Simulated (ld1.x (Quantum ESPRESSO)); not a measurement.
**Tellurium: generating and testing a TM potential**

Do these settings give a usable potential? It is generated, then checked for transferability, scattering, ghosts and hardness.

Program: ld1.x (Quantum ESPRESSO) 7.5. Reference atom: PBE, scalar-relativistic, spherical and spin-unpolarised. All values are calculated.

## (1) The design

Typed settings, in words:

| Property | Result |
| --- | --- |
| element | tellurium (Te, Z = 52) |
| type | norm-conserving Troullier–Martins (Kleinman–Bylander form) |
| frozen core | [Kr] 4d10 |
| valence charge | 6 |
| reference configuration | 5s2 5p4 |
| partial waves | 5s (bound): rc 1.70 bohr; 5d channel at 0.4 Ry: rc 1.90 bohr; 5p (bound): rc 1.90 bohr |
| local potential | the p channel |
| core correction | a·sin(br)/r model core inside 0.90 bohr |

An earlier all-electron run gives the scale for the radii.

All-electron outer shells of the reference configuration (PBE, scalar-relativistic, ld1.x):

```
shell  level (eV)  outermost node (bohr)  outermost maximum (bohr)
   4p     -114.41                   0.38                      0.74
   4d      -41.65                   0.36                      0.81
   5s      -15.11                   0.91                      1.80
   5p       -5.95                   1.00                      2.17
```

## (2) Generating the potential

Input file Te.in:

```
 &input
   title='Te', zed=52., rel=1, dft='PBE', iswitch=3,
   config='[Kr] 4d10 5s2 5p4 5d-2',
   nld=3, rlderiv=2.05, eminld=-3.0, emaxld=5.0, deld=0.02
 /
 &inputp
   pseudotype=2, tm=.true., lloc=1,
   nlcc=.true., rcore=0.90,
   file_pseudopw='Te.UPF', file_wfcaegen='ae.wfc', file_wfcncgen='nc.wfc', file_beta='beta', file_chi='chi'
 /
3
5S  1  0   2.00   0.00  1.70  1.70  0.0
5D  3  2  -2.00   0.40  1.90  1.90  0.0
5P  2  1   4.00   0.00  1.90  1.90  0.0
 &test
   configts(1)='5s2 5p4'
 /
```

Run with:

```console
$ ld1.x < Te.in > Te.out
```

What the program wrote to Te.out (without the banner and most projector matrices):

```text
     Program LD1 v.7.5
     --------------------------- All-electron run ----------------------------

     Te
     scalar relativistic calculation

     atomic number is 52.00
     dft =PBE   lsd =0 sic =0 latt =0  beta=0.20 tr2=1.0E-14
     Exchange-correlation= PBE
                           (   1   4   3   4   0   0   0)
     mesh =1245 r(mesh) =  99.36066 a.u. xmin = -7.00 dx = 0.01250
     1 Ry =  13.60569312 eV, c = 137.03599908

     n l     nl                  e(Ry)          e(Ha)          e(eV)
     1 0     1S 1( 2.00)     -2324.7109     -1162.3555    -31629.3034
     2 0     2S 1( 2.00)      -356.4935      -178.2468     -4850.3414
     2 1     2P 1( 6.00)      -320.0125      -160.0062     -4353.9918
     3 0     3S 1( 2.00)       -70.9437       -35.4718      -965.2379
     3 1     3P 1( 6.00)       -59.0864       -29.5432      -803.9118
     4 0     4S 1( 2.00)       -12.0823        -6.0411      -164.3877
     4 1     4P 1( 6.00)        -8.4089        -4.2045      -114.4091
     3 2     3D 1(10.00)       -41.1631       -20.5816      -560.0531
     4 2     4D 1(10.00)        -3.0615        -1.5307       -41.6533
     5 0     5S 1( 2.00)        -1.1104        -0.5552       -15.1083
     5 1     5P 1( 4.00)        -0.4375        -0.2188        -5.9531

     final scf error:  2.9E-15 reached in  25 iterations

     Etot =  -13588.969734 Ry,   -6794.484867 Ha, -184887.352059 eV

     Ekin =   14238.138353 Ry,    7119.069177 Ha,  193719.741078 eV
     Encl =  -32872.472217 Ry,  -16436.236108 Ha, -447252.769178 eV
     Eh   =    5396.402958 Ry,    2698.201479 Ha,   73421.802621 eV
     Exc  =    -351.038829 Ry,    -175.519414 Ha,   -4776.126579 eV

     normalization and overlap integrals

     s(1S/1S) =  1.000000  <r> =   0.0278  <r2> =    0.0010  r(max) =   0.0178
     s(2S/2S) =  1.000000  <r> =   0.1198  <r2> =    0.0169  r(max) =   0.1014
     s(2P/2P) =  1.000000  <r> =   0.1048  <r2> =    0.0134  r(max) =   0.0810
     s(3S/3S) =  1.000000  <r> =   0.3221  <r2> =    0.1186  r(max) =   0.2934
     s(3P/3P) =  1.000000  <r> =   0.3202  <r2> =    0.1189  r(max) =   0.2861
     s(4S/4S) =  1.000000  <r> =   0.7646  <r2> =    0.6608  r(max) =   0.7038
     s(4P/4P) =  1.000000  <r> =   0.8211  <r2> =    0.7688  r(max) =   0.7399
     s(3D/3D) =  1.000000  <r> =   0.2968  <r2> =    0.1043  r(max) =   0.2372
     s(4D/4D) =  1.000000  <r> =   0.9718  <r2> =    1.1108  r(max) =   0.8076
     s(5S/5S) =  1.000000  <r> =   2.0856  <r2> =    4.9430  r(max) =   1.7972
     s(5P/5P) =  1.000000  <r> =   2.6718  <r2> =    8.2888  r(max) =   2.1679

     ------------------------ End of All-electron run ------------------------

     --------------------- Generating NC pseudopotential ---------------------

      Generating local pot.: lloc=1, matching radius rcloc =   1.9000

      Computing core charge for nlcc:

       r > 0.90 : true rho core
       r < 0.90 : rho core = a sin(br)/r    a=  36.08  b=   2.65

      Integrated core pseudo-charge :  20.40

      Wfc   5S  rcut= 1.688  Using Troullier-Martins method

      Wfc   5D  rcut= 1.913  Using Troullier-Martins method

     ------------------- End of pseudopotential generation -------------------

     [... the all-electron block is printed once more ...]


     Computing logarithmic derivative in   2.04936
     Computing logarithmic derivative in   2.04936
     Computing the partial wave expansion
     R is outside the sphere for l=    0 j= 0.00
       no projector for channel:   1
     R is outside the sphere for l=    2 j= 0.00

     ---------------------- Testing the pseudopotential ----------------------

     Te
     scalar relativistic calculation

     atomic number is 52.00   valence charge is  6.00
     dft =PBE   lsd =0 sic =0 latt =0  beta=0.20 tr2=1.0E-14
     mesh =1245 r(mesh) =  99.36066 xmin = -7.00 dx = 0.01250

     n l     nl             e AE (Ry)        e PS (Ry)    De AE-PS (Ry)
     1 0     5S   1( 2.00)       -1.11044       -1.11044        0.00001
     2 1     5P   1( 4.00)       -0.43754       -0.43754       -0.00000

     eps = 7.7E-15  iter = 10

     Etot =  -13588.969734 Ry,   -6794.484867 Ha, -184887.352059 eV
     Etotps =   -60.682223 Ry,     -30.341111 Ha,    -825.623698 eV

     Ekin =       4.575101 Ry,       2.287550 Ha,      62.247419 eV
     Encl =     -29.367849 Ry,     -14.683924 Ha,    -399.569940 eV
     Ehrt =      13.132126 Ry,       6.566063 Ha,     178.671675 eV
     Ecxc =     -48.717715 Ry,     -24.358857 Ha,    -662.838277 eV
     (Ecc =     -44.317628 Ry,     -22.158814 Ha,    -602.972053 eV)
     Epseu=      -0.303886 Ry,      -0.151943 Ha,      -4.134575 eV

     ---------------------- End of pseudopotential test ----------------------
```

Wall time 1.4 s (1 thread of Neoverse-V1, shared host). (Generation and the later configuration tests together.)

All-electron and pseudo partial waves u(r) = r·R(r), from the program's wave files:

| r (bohr) | 5s AE | 5s PS |
| --- | --- | --- |
| 0.095 | -0.1583 | 0.0178 |
| 0.190 | 0.1986 | 0.0364 |
| 0.285 | 0.2173 | 0.0567 |
| 0.380 | -0.0353 | 0.0797 |
| 0.475 | -0.2779 | 0.1064 |
| 0.570 | -0.3929 | 0.1379 |
| 0.665 | -0.3763 | 0.1756 |
| 0.760 | -0.2669 | 0.2204 |
| 0.855 | -0.1079 | 0.2733 |
| 0.950 | 0.0669 | 0.3345 |
| 1.045 | 0.2355 | 0.4035 |
| 1.140 | 0.3855 | 0.4780 |
| 1.235 | 0.5115 | 0.5543 |
| 1.330 | 0.6117 | 0.6274 |
| 1.425 | 0.6874 | 0.6914 |
| 1.520 | 0.7410 | 0.7415 |
| 1.615 | 0.7754 | 0.7754 |
| 1.710 | 0.7936 | 0.7936 |
| 1.805 | 0.7981 | 0.7981 |
| 1.900 | 0.7917 | 0.7917 |
| 1.995 | 0.7766 | 0.7766 |
| 2.090 | 0.7548 | 0.7548 |
| 2.185 | 0.7278 | 0.7278 |
| 2.280 | 0.6972 | 0.6972 |
| 2.375 | 0.6640 | 0.6640 |
| 2.470 | 0.6293 | 0.6293 |

## (3) Testing the new file in other configurations

Input file Te.test.in:

```
 &input
   title='Te', zed=52., rel=1, dft='PBE', iswitch=2,
   config='[Kr] 4d10 5s2 5p4 5d-2'
 /
 &test
   file_pseudo='Te.UPF', nconf=8,
   configts(1)='5s2 5p4',
   configts(2)='5s2 5p3',
   configts(3)='5s2 5p2',
   configts(4)='5s2 5p1',
   configts(5)='5s1 5p5',
   configts(6)='5s2 5p4.3',
   configts(7)='5s0 5p6',
   configts(8)='5s2 5p0'
 /
```

Run with:

```console
$ ld1.x < Te.test.in > Te.test.out
```

Te.test.out, the pseudopotential blocks:

```text
     ---------------------- Testing the pseudopotential ----------------------

     Te
     scalar relativistic calculation

     atomic number is 52.00   valence charge is  6.00
     dft =PBE   lsd =0 sic =0 latt =0  beta=0.20 tr2=1.0E-14
     mesh =1245 r(mesh) =  99.36066 xmin = -7.00 dx = 0.01250

     n l     nl             e AE (Ry)        e PS (Ry)    De AE-PS (Ry)
     1 0     5S   1( 2.00)       -1.11044       -1.11044        0.00001
     2 1     5P   1( 4.00)       -0.43754       -0.43754       -0.00000

     eps = 7.1E-15  iter = 10

     Etot =  -13588.969734 Ry,   -6794.484867 Ha, -184887.352059 eV
     Etotps =   -60.682223 Ry,     -30.341111 Ha,    -825.623699 eV

     Ekin =       4.575101 Ry,       2.287550 Ha,      62.247419 eV
     Encl =     -29.367849 Ry,     -14.683924 Ha,    -399.569940 eV
     Ehrt =      13.132126 Ry,       6.566063 Ha,     178.671676 eV
     Ecxc =     -48.717715 Ry,     -24.358857 Ha,    -662.838277 eV
     (Ecc =     -44.317628 Ry,     -22.158814 Ha,    -602.972053 eV)
     Epseu=      -0.303886 Ry,      -0.151943 Ha,      -4.134575 eV

     ---------------------- End of pseudopotential test ----------------------

     ---------------------- Testing the pseudopotential ----------------------

     Te
     scalar relativistic calculation

     atomic number is 52.00   valence charge is  6.00
     dft =PBE   lsd =0 sic =0 latt =0  beta=0.20 tr2=1.0E-14
     mesh =1245 r(mesh) =  99.36066 xmin = -7.00 dx = 0.01250

     n l     nl             e AE (Ry)        e PS (Ry)    De AE-PS (Ry)
     1 0     5S   1( 2.00)       -1.72300       -1.72319        0.00019
     2 1     5P   1( 3.00)       -1.00564       -1.00573        0.00008

     eps = 9.2E-15  iter = 13

     Etot =  -13588.254684 Ry,   -6794.127342 Ha, -184877.623306 eV
     Etotps =   -59.966993 Ry,     -29.983496 Ha,    -815.892498 eV
     dEtot_ae =       0.715050 Ry
     dEtot_ps =       0.715230 Ry,   Delta E=      -0.000180 Ry

     Ekin =       4.184896 Ry,       2.092448 Ha,      56.938409 eV
     Encl =     -25.413432 Ry,     -12.706716 Ha,    -345.767363 eV
     Ehrt =       9.770361 Ry,       4.885181 Ha,     132.932540 eV
     Ecxc =     -48.197899 Ry,     -24.098949 Ha,    -655.765823 eV
     (Ecc =     -44.317628 Ry,     -22.158814 Ha,    -602.972053 eV)
     Epseu=      -0.310918 Ry,      -0.155459 Ha,      -4.230261 eV

     ---------------------- End of pseudopotential test ----------------------

     ---------------------- Testing the pseudopotential ----------------------

     Te
     scalar relativistic calculation

     atomic number is 52.00   valence charge is  6.00
     dft =PBE   lsd =0 sic =0 latt =0  beta=0.20 tr2=1.0E-14
     mesh =1245 r(mesh) =  99.36066 xmin = -7.00 dx = 0.01250

     n l     nl             e AE (Ry)        e PS (Ry)    De AE-PS (Ry)
     1 0     5S   1( 2.00)       -2.40445       -2.40614        0.00170
     2 1     5P   1( 2.00)       -1.63930       -1.64036        0.00107

     eps = 1.5E-15  iter =  8

     Etot =  -13586.937253 Ry,   -6793.468626 Ha, -184859.698745 eV
     Etotps =   -58.648756 Ry,     -29.324378 Ha,    -797.956977 eV
     dEtot_ae =       2.032481 Ry
     dEtot_ps =       2.033467 Ry,   Delta E=      -0.000985 Ry

     Ekin =       3.562717 Ry,       1.781358 Ha,      48.473234 eV
     Encl =     -20.955462 Ry,     -10.477731 Ha,    -285.113585 eV
     Ehrt =       6.658074 Ry,       3.329037 Ha,      90.587715 eV
     Ecxc =     -47.599371 Ry,     -23.799685 Ha,    -647.622431 eV
     (Ecc =     -44.317628 Ry,     -22.158814 Ha,    -602.972053 eV)
     Epseu=      -0.314715 Ry,      -0.157357 Ha,      -4.281910 eV

     ---------------------- End of pseudopotential test ----------------------

     ---------------------- Testing the pseudopotential ----------------------

     Te
     scalar relativistic calculation

     atomic number is 52.00   valence charge is  6.00
     dft =PBE   lsd =0 sic =0 latt =0  beta=0.20 tr2=1.0E-14
     mesh =1245 r(mesh) =  99.36066 xmin = -7.00 dx = 0.01250

     n l     nl             e AE (Ry)        e PS (Ry)    De AE-PS (Ry)
     1 0     5S   1( 2.00)       -3.13782       -3.14371        0.00589  !
     2 1     5P   1( 1.00)       -2.32305       -2.32712        0.00407

     eps = 5.2E-16  iter =  7

     Etot =  -13584.960316 Ry,   -6792.480158 Ha, -184832.801151 eV
     Etotps =   -56.668954 Ry,     -28.334477 Ha,    -771.020400 eV
     dEtot_ae =       4.009418 Ry
     dEtot_ps =       4.013268 Ry,   Delta E=      -0.003851 Ry

     Ekin =       2.713927 Ry,       1.356963 Ha,      36.924854 eV
     Encl =     -16.119717 Ry,      -8.059858 Ha,    -219.319920 eV
     Ehrt =       3.996886 Ry,       1.998443 Ha,      54.380408 eV
     Ecxc =     -46.947865 Ry,     -23.473933 Ha,    -638.758247 eV
     (Ecc =     -44.317628 Ry,     -22.158814 Ha,    -602.972053 eV)
     Epseu=      -0.312185 Ry,      -0.156093 Ha,      -4.247495 eV

     ---------------------- End of pseudopotential test ----------------------

     ---------------------- Testing the pseudopotential ----------------------

     Te
     scalar relativistic calculation

     atomic number is 52.00   valence charge is  6.00
     dft =PBE   lsd =0 sic =0 latt =0  beta=0.20 tr2=1.0E-14
     mesh =1245 r(mesh) =  99.36066 xmin = -7.00 dx = 0.01250

     n l     nl             e AE (Ry)        e PS (Ry)    De AE-PS (Ry)
     1 0     5S   1( 1.00)       -1.16552       -1.16691        0.00139
     2 1     5P   1( 5.00)       -0.47804       -0.47806        0.00003

     eps = 6.4E-15  iter = 12

     Etot =  -13588.289507 Ry,   -6794.144754 Ha, -184878.097105 eV
     Etotps =   -60.001284 Ry,     -30.000642 Ha,    -816.359057 eV
     dEtot_ae =       0.680227 Ry
     dEtot_ps =       0.680939 Ry,   Delta E=      -0.000712 Ry

     Ekin =       4.902002 Ry,       2.451001 Ha,      66.695129 eV
     Encl =     -29.046803 Ry,     -14.523402 Ha,    -395.201890 eV
     Ehrt =      12.868014 Ry,       6.434007 Ha,     175.078250 eV
     Ecxc =     -48.574249 Ry,     -24.287124 Ha,    -660.886321 eV
     (Ecc =     -44.317628 Ry,     -22.158814 Ha,    -602.972053 eV)
     Epseu=      -0.150248 Ry,      -0.075124 Ha,      -2.044226 eV

     ---------------------- End of pseudopotential test ----------------------

     ---------------------- Testing the pseudopotential ----------------------

     Te
     scalar relativistic calculation

     atomic number is 52.00   valence charge is  6.00
     dft =PBE   lsd =0 sic =0 latt =0  beta=0.20 tr2=1.0E-14
     mesh =1245 r(mesh) =  99.36066 xmin = -7.00 dx = 0.01250

     n l     nl             e AE (Ry)        e PS (Ry)    De AE-PS (Ry)
     1 0     5S   1( 2.00)       -0.94445       -0.94450        0.00006
     2 1     5P   1( 4.30)       -0.28375       -0.28378        0.00003

     eps = 4.4E-15  iter = 12

     Etot =  -13589.077671 Ry,   -6794.538835 Ha, -184888.820609 eV
     Etotps =   -60.790195 Ry,     -30.395098 Ha,    -827.092743 eV
     dEtot_ae =      -0.107936 Ry
     dEtot_ps =      -0.107973 Ry,   Delta E=       0.000036 Ry

     Ekin =       4.645600 Ry,       2.322800 Ha,      63.206602 eV
     Encl =     -30.425112 Ry,     -15.212556 Ha,    -413.954732 eV
     Ehrt =      14.143423 Ry,       7.071712 Ha,     192.431075 eV
     Ecxc =     -48.852448 Ry,     -24.426224 Ha,    -664.671414 eV
     (Ecc =     -44.317628 Ry,     -22.158814 Ha,    -602.972053 eV)
     Epseu=      -0.301659 Ry,      -0.150829 Ha,      -4.104274 eV

     ---------------------- End of pseudopotential test ----------------------

     ---------------------- Testing the pseudopotential ----------------------

     Te
     scalar relativistic calculation

     atomic number is 52.00   valence charge is  6.00
     dft =PBE   lsd =0 sic =0 latt =0  beta=0.20 tr2=1.0E-14
     mesh =1245 r(mesh) =  99.36066 xmin = -7.00 dx = 0.01250

     n l     nl             e AE (Ry)        e PS (Ry)    De AE-PS (Ry)
     1 0     5S   1( 0.00)       -1.21726       -1.22055        0.00329
     2 1     5P   1( 6.00)       -0.51619       -0.51641        0.00022

     eps = 4.0E-15  iter =  9

     Etot =  -13587.595200 Ry,   -6793.797600 Ha, -184868.650577 eV
     Etotps =   -59.304748 Ry,     -29.652374 Ha,    -806.882205 eV
     dEtot_ae =       1.374534 Ry
     dEtot_ps =       1.377474 Ry,   Delta E=      -0.002941 Ry

     Ekin =       5.261369 Ry,       2.630684 Ha,      71.584566 eV
     Encl =     -28.769911 Ry,     -14.384955 Ha,    -391.434575 eV
     Ehrt =      12.638123 Ry,       6.319062 Ha,     171.950426 eV
     Ecxc =     -48.434329 Ry,     -24.217165 Ha,    -658.982622 eV
     (Ecc =     -44.317628 Ry,     -22.158814 Ha,    -602.972053 eV)

     ---------------------- End of pseudopotential test ----------------------

     ---------------------- Testing the pseudopotential ----------------------

     Te
     scalar relativistic calculation

     atomic number is 52.00   valence charge is  6.00
     dft =PBE   lsd =0 sic =0 latt =0  beta=0.20 tr2=1.0E-14
     mesh =1245 r(mesh) =  99.36066 xmin = -7.00 dx = 0.01250

     n l     nl             e AE (Ry)        e PS (Ry)    De AE-PS (Ry)
     1 0     5S   1( 2.00)       -3.91293       -3.92762        0.01469  !
     2 1     5P   1( 0.00)       -3.04765       -3.05824        0.01059  !

     eps = 4.9E-17  iter =  7

     Etot =  -13582.278844 Ry,   -6791.139422 Ha, -184796.317860 eV
     Etotps =   -53.979795 Ry,     -26.989897 Ha,    -734.432525 eV
     dEtot_ae =       6.690890 Ry
     dEtot_ps =       6.702428 Ry,   Delta E=      -0.011537 Ry

     Ekin =       1.640480 Ry,       0.820240 Ha,      22.319863 eV
     Encl =     -10.989446 Ry,      -5.494723 Ha,    -149.519026 eV
     Ehrt =       1.930467 Ry,       0.965233 Ha,      26.265341 eV
     Ecxc =     -46.261076 Ry,     -23.130538 Ha,    -629.414001 eV
     (Ecc =     -44.317628 Ry,     -22.158814 Ha,    -602.972053 eV)
     Epseu=      -0.300220 Ry,      -0.150110 Ha,      -4.084702 eV

     ---------------------- End of pseudopotential test ----------------------
```

The tests as a table, with energies relative to 5s2 5p4.

```csv
valence configuration,charge,ΔE all-electron (eV),error AE − PS (meV)
5s2 5p3,+1,9.729,-2.4
5s2 5p2,+2,27.653,-13
5s2 5p1,+3,54.551,-52
5s1 5p5,0,9.255,-9.7
5s2 5p4.3,-0.3,-1.469,+0.5
5s0 5p6,0,18.701,-40
5s2 5p0,+4,91.034,-157
```

## (4) Logarithmic derivatives

Taken from the files of the generation run. The phase is arctan(r·u′/u) with u = r·R, unwrapped, with energies in Ry. A pole is an energy at which the radial function vanishes at the test radius. The pseudo phase is shifted by a multiple of π to meet the all-electron one at the reference energy. Levels narrower than the energy grid can be missing from the poles. The last column is the largest difference on the grid between −1 and +1 Ry.

```tsv
channel	radius (bohr)	reference (Ry)	poles AE	poles PS	window around the reference with phases within 0.05 rad (Ry)	largest difference near zero (rad)
s	2.05	-1.11	2.15	1.19	below 0.8	0.054
p	2.05	-0.44	4.04	3.48	below 4.4	0.015
d	2.05	0.40	-2.86	none	-2.0 to 1.5	0.011
```

Phases (rad) along the scan:

| E (Ry) | s AE | s PS | p AE | p PS |
| --- | --- | --- | --- | --- |
| -3.00 | 1.065 | 1.052 | 1.211 | 1.205 |
| -2.52 | 0.925 | 0.911 | 1.161 | 1.155 |
| -2.04 | 0.661 | 0.646 | 1.090 | 1.084 |
| -1.56 | 0.129 | 0.121 | 0.979 | 0.974 |
| -1.08 | -0.585 | -0.585 | 0.789 | 0.786 |
| -0.60 | -1.031 | -1.038 | 0.434 | 0.433 |
| -0.12 | -1.251 | -1.270 | -0.168 | -0.170 |
| 0.36 | -1.373 | -1.406 | -0.746 | -0.756 |
| 0.84 | -1.451 | -1.504 | -1.076 | -1.091 |
| 1.32 | -1.505 | -1.597 | -1.253 | -1.271 |
| 1.80 | -1.546 | -1.735 | -1.360 | -1.380 |
| 2.28 | -1.579 | -2.273 | -1.430 | -1.454 |
| 2.76 | -1.608 | -4.212 | -1.481 | -1.508 |
| 3.24 | -1.634 | -4.510 | -1.520 | -1.552 |
| 3.72 | -1.659 | -4.602 | -1.552 | -1.590 |
| 4.20 | -1.684 | -4.651 | -1.580 | -1.625 |
| 4.68 | -1.710 | -4.685 | -1.604 | -1.661 |

## (5) Plane-wave convergence, by spherical Bessel functions

A separate test, outside the generator: the pseudo-atom's Hamiltonian at the reference potential is diagonalised in spherical Bessel functions j_l(qr) that vanish at 20 bohr, with q² up to the cutoff.

All-electron valence levels (Ry): 5s -1.1104, 5p -0.4375. The lowest levels of each channel (Ry) by cutoff; the last column sums, over occupied levels, occupation times the distance from the level at 400 Ry. A positive value at high cutoff is not a bound level.

| cutoff (Ry) | s #1 | d #1 | p #1 | f #1 | Σ f·Δε (mRy) |
| --- | --- | --- | --- | --- | --- |
| 8 | -1.0702 | 0.0502 | -0.4237 | 0.1128 | 135.7 |
| 12 | -1.0972 | 0.0498 | -0.4332 | 0.1128 | 43.8 |
| 15 | -1.0982 | 0.0492 | -0.4361 | 0.1128 | 30.3 |
| 21 | -1.1018 | 0.0450 | -0.4364 | 0.1128 | 22.1 |
| 25 | -1.1048 | 0.0392 | -0.4367 | 0.1128 | 14.5 |
| 30 | -1.1083 | -0.0292 | -0.4372 | 0.1128 | 5.6 |
| 35 | -1.1095 | -0.9541 | -0.4374 | 0.1128 | 2.3 |
| 40 | -1.1096 | -2.8040 | -0.4374 | 0.1128 | 2.0 |
| 50 | -1.1099 | -4.9278 | -0.4375 | 0.1128 | 1.3 |
| 55 | -1.1101 | -5.4490 | -0.4375 | 0.1128 | 0.7 |
| 70 | -1.1104 | -6.4495 | -0.4375 | 0.1128 | 0.2 |
| 400 | -1.1104 | -6.9799 | -0.4375 | 0.1128 | 0.0 |

The sum stays within 10 mRy from 30 Ry and within 1 mRy from 55 Ry. The sum leaves out empty levels, which can need more. Ghost test: ghost state, bound below the all-electron valence or empty levels of the same l: d at -95.0 eV.

## (6) Results

| quantity | value |
| --- | --- |
| cutoffs for 10 and 1 mRy, occupied levels | 30 Ry and 55 Ry |
| bound ghosts | d at -94.97 eV |
| largest test error (AE − PS) | -157 meV, for 5s2 5p0 |
| largest phase difference near zero energy, channels read | 0.054 rad |

A bound ghost (d) makes it unfit for use: electrons can fall into a state that the atom doesn't have. The worst unpolarised test, 5s2 5p0, is off by 157 meV on 91.0 eV; by total energies transferability rates as fair for so large an energy. That test lies far up in energy; among those under 40 eV, nearer to bonding, the largest error is 40 meV. It counts as soft on the atom at that tolerance, with 30 Ry needed at the looser tolerance. The slowest occupied level is 5s: taken alone it needs 35 Ry to come within 1 mRy, against 25 Ry for 5p. Of the channels read, s scatters worst near zero energy, by up to 0.05 rad. In the s channel the atom's pole at 2.15 Ry sits lower, at 1.19 Ry, in the pseudo curve.
